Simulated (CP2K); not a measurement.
# GFN2-xTB run of CH4AlNO (SMILES C1[NH][AlH][O]1)

What is the energy change on altering one bond length of CH4AlNO at GFN2-xTB? 

The calculation is run with CP2K 2026.2.

3 further runs of the same task are left out: 1 that didn't finish, 2 set aside as unsound or not needed.

## 1. The molecule

The species is CH4AlNO (8 atoms), meant as a singlet with charge 0. As SMILES, `C1[NH][AlH][O]1`. Geometry: relaxed at PBE0-D4/def2-TZVP.

Bond lengths: C1–N2 1.466 Å, N2–Al3 1.758 Å, C1–O4 1.423 Å, Al3–O4 1.732 Å, C1–H5 1.099 Å, C1–H6 1.099 Å, N2–H7 1.002 Å, Al3–H8 1.569 Å. Some angles: C1–N2–Al3 87.4°, N2–C1–O4 102.5°, N2–Al3–O4 80.4°, C1–O4–Al3 89.8°, C1–N2–H7 120.2°, Al3–N2–H7 152.4°, N2–C1–H5 112.7°, N2–C1–H6 112.7°, O4–C1–H5 109.9°, O4–C1–H6 109.9°.

## 2. A single-point energy at GFN2-xTB

molecule.xyz

```xyz
8

C     -0.254000     0.762000    -0.440000
N      0.576900     0.253100     0.654700
Al     0.036100    -1.359500     0.209100
O     -0.820500    -0.429100    -0.975000
H      0.332400     1.276900    -1.213500
H     -1.052500     1.431000    -0.090700
H      1.107700     0.887000     1.221500
H      0.166000    -2.878600     0.578000
```

calc.inp

```
&GLOBAL
 PROJECT_NAME calc
 RUN_TYPE ENERGY
 PRINT_LEVEL MEDIUM
&END GLOBAL

&FORCE_EVAL
 METHOD QUICKSTEP
 &DFT
  ! Quickstep
  &QS
   METHOD XTB
   EPS_DEFAULT 1.0E-10
   &XTB
    GFN_TYPE TBLITE
    &TBLITE
     METHOD GFN2
    &END TBLITE
    CHECK_ATOMIC_CHARGES F
   &END XTB
  &END QS
  ! cluster boundary conditions
  &POISSON
   PERIODIC NONE
   POISSON_SOLVER ANALYTIC
  &END POISSON
  &SCF
   SCF_GUESS ATOMIC
   EPS_SCF 1.0E-07
   MAX_SCF 150
   ADDED_MOS 8
   &DIAGONALIZATION
    ALGORITHM STANDARD
   &END DIAGONALIZATION
   &MIXING
    METHOD DIRECT_P_MIXING
    ALPHA 0.4
   &END MIXING
   &SMEAR ON
    METHOD FERMI_DIRAC
    ELECTRONIC_TEMPERATURE [K] 300
   &END SMEAR
  &END SCF
  ! extra output
  &PRINT
   &MOMENTS
    PERIODIC F
    REFERENCE COM
    MAX_MOMENT 1
   &END MOMENTS
   &MO ON
    ENERGIES T
    OCCUPATION_NUMBERS T
    NDIGITS 6
    &EACH
     QS_SCF 0
    &END EACH
    ADD_LAST NUMERIC
   &END MO
   &HIRSHFELD OFF
   &END HIRSHFELD
  &END PRINT
 &END DFT
 ! structure
 &SUBSYS
  &CELL
   ABC 10.2 12.3 10.4
   PERIODIC NONE
  &END CELL
  &TOPOLOGY
   COORD_FILE_NAME molecule.xyz
   COORD_FILE_FORMAT XYZ
   &CENTER_COORDINATES
   &END CENTER_COORDINATES
  &END TOPOLOGY
 &END SUBSYS
&END FORCE_EVAL
```

Command:

```sh
$ OMP_NUM_THREADS=1 cp2k.psmp -i calc.inp > calc.out 2>&1
```

Log:

```text
CP2K| version string:                                       CP2K version 2026.2
[...]
 GLOBAL| Method name                                                        CP2K
[...]
 GLOBAL| Run type                                                         ENERGY
[...]
                             - Atoms:                                          8
[...]
                             - Spherical basis functions:                     25
[...]
 Number of electrons:                                                         22
[...]
  *** SCF run converged in    20 steps ***
[...]
  Fermi energy:                                                -0.28342755647436
[...]
 TB_DIPOLE| Moment [Debye]          1.08282304       0.63094099       1.24802641
 TB_DIPOLE| Derivative [a.u.]       0.00000000       0.00000000       0.00000000
[...]
 ENERGY| Total FORCE_EVAL ( QS ) energy [hartree]            -12.267270890683193
[...]
```

It took 0.3 s on 1 thread of Arm Neoverse V1, shared host.

## 3. The distorted shape

molecule.xyz

```xyz
8

C     -0.357916     1.977233    -0.735109
N      0.472984     1.468333     0.359591
Al    -0.067816    -0.144267    -0.086009
O     -0.924416     0.786133    -1.270109
H      0.228484     2.492133    -1.508609
H     -1.156416     2.646233    -0.385809
H      1.003784     2.102233     0.926391
H      0.166000    -2.878600     0.578000
```

mol.inp

```
&FORCE_EVAL
    METHOD QS
    &DFT
        &QS
            METHOD XTB
            EPS_DEFAULT 1.0E-10
            &XTB
                GFN_TYPE TBLITE
                &TBLITE
                    METHOD GFN2
                &END TBLITE
                CHECK_ATOMIC_CHARGES F
            &END XTB
        &END QS
        &POISSON
            PERIODIC NONE
            POISSON_SOLVER ANALYTIC
        &END POISSON
        &SCF
            SCF_GUESS ATOMIC
            EPS_SCF 1.0E-07
            MAX_SCF 150
            ADDED_MOS 8
            &DIAGONALIZATION
                ALGORITHM STANDARD
            &END DIAGONALIZATION
            &MIXING
                METHOD DIRECT_P_MIXING
                ALPHA 0.4
            &END MIXING
            &SMEAR ON
                METHOD FERMI_DIRAC
                ELECTRONIC_TEMPERATURE [K] 300
            &END SMEAR
        &END SCF
        &PRINT
            &MOMENTS
                PERIODIC F
                REFERENCE COM
                MAX_MOMENT 1
            &END MOMENTS
            &MO ON
                ENERGIES T
                OCCUPATION_NUMBERS T
                NDIGITS 6
                &EACH
                    QS_SCF 0
                &END EACH
                ADD_LAST NUMERIC
            &END MO
            &HIRSHFELD OFF
            &END HIRSHFELD
        &END PRINT
    &END DFT
    &SUBSYS
        &CELL
            ABC 10.2 13.5 10.4
            PERIODIC NONE
        &END CELL
        &TOPOLOGY
            COORD_FILE_NAME molecule.xyz
            COORD_FILE_FORMAT XYZ
            &CENTER_COORDINATES
            &END CENTER_COORDINATES
        &END TOPOLOGY
    &END SUBSYS
&END FORCE_EVAL
&GLOBAL
    PROJECT mol
    RUN_TYPE ENERGY
    PRINT_LEVEL MEDIUM
&END GLOBAL
```

Command:

```sh
$ OMP_NUM_THREADS=1 cp2k.psmp -i mol.inp > mol.out 2>&1
```

Log:

```text
CP2K| version string:                                       CP2K version 2026.2
[...]
 GLOBAL| Method name                                                        CP2K
[...]
 GLOBAL| Run type                                                         ENERGY
[...]
                             - Atoms:                                          8
[...]
                             - Spherical basis functions:                     25
[...]
 Number of electrons:                                                         22
[...]
  *** SCF run converged in    29 steps ***
[...]
  Fermi energy:                                                -0.34603622281609
[...]
 TB_DIPOLE| Moment [Debye]          0.92418020       3.02394435       0.72367156
 TB_DIPOLE| Derivative [a.u.]       0.00000000       0.00000000       0.00000000
[...]
 ENERGY| Total FORCE_EVAL ( QS ) energy [hartree]            -12.169086983062108
[...]
```

It took 0.32 s on 1 thread of Arm Neoverse V1, shared host.

## 4. Summary of results

Level: GFN2-xTB.

```
                                                          quantity         value
                                         first shape: total energy  -12.26727 Eh
            first shape: dipole moment (from atomic charges alone)        1.77 D
                                          first shape: HOMO energy     -10.24 eV
                                          first shape: LUMO energy      -6.82 eV
                                        first shape: HOMO–LUMO gap       3.42 eV
                                    first shape: dispersion energy  -9.22 kJ/mol
                                     distorted shape: total energy  -12.16909 Eh
        distorted shape: dipole moment (from atomic charges alone)        3.24 D
                                      distorted shape: HOMO energy     -10.04 eV
                                      distorted shape: LUMO energy      -8.79 eV
                                    distorted shape: HOMO–LUMO gap       1.26 eV
                                distorted shape: dispersion energy  -9.62 kJ/mol
energy change with the Al3–H8 bond stretched from 1.569 to 2.824 Å      2.672 eV
```

In words: With the Al3–H8 bond stretched from 1.569 to 2.824 Å the energy rises by 2.67 eV (258 kJ/mol). The first shape isn't relaxed at this level, so the change isn't measured from a minimum. The dipole (first shape) comes from point charges on the atoms alone, without atomic dipoles, so it is partial. The dipole (distorted shape) comes from point charges on the atoms alone, without atomic dipoles, so it is partial.
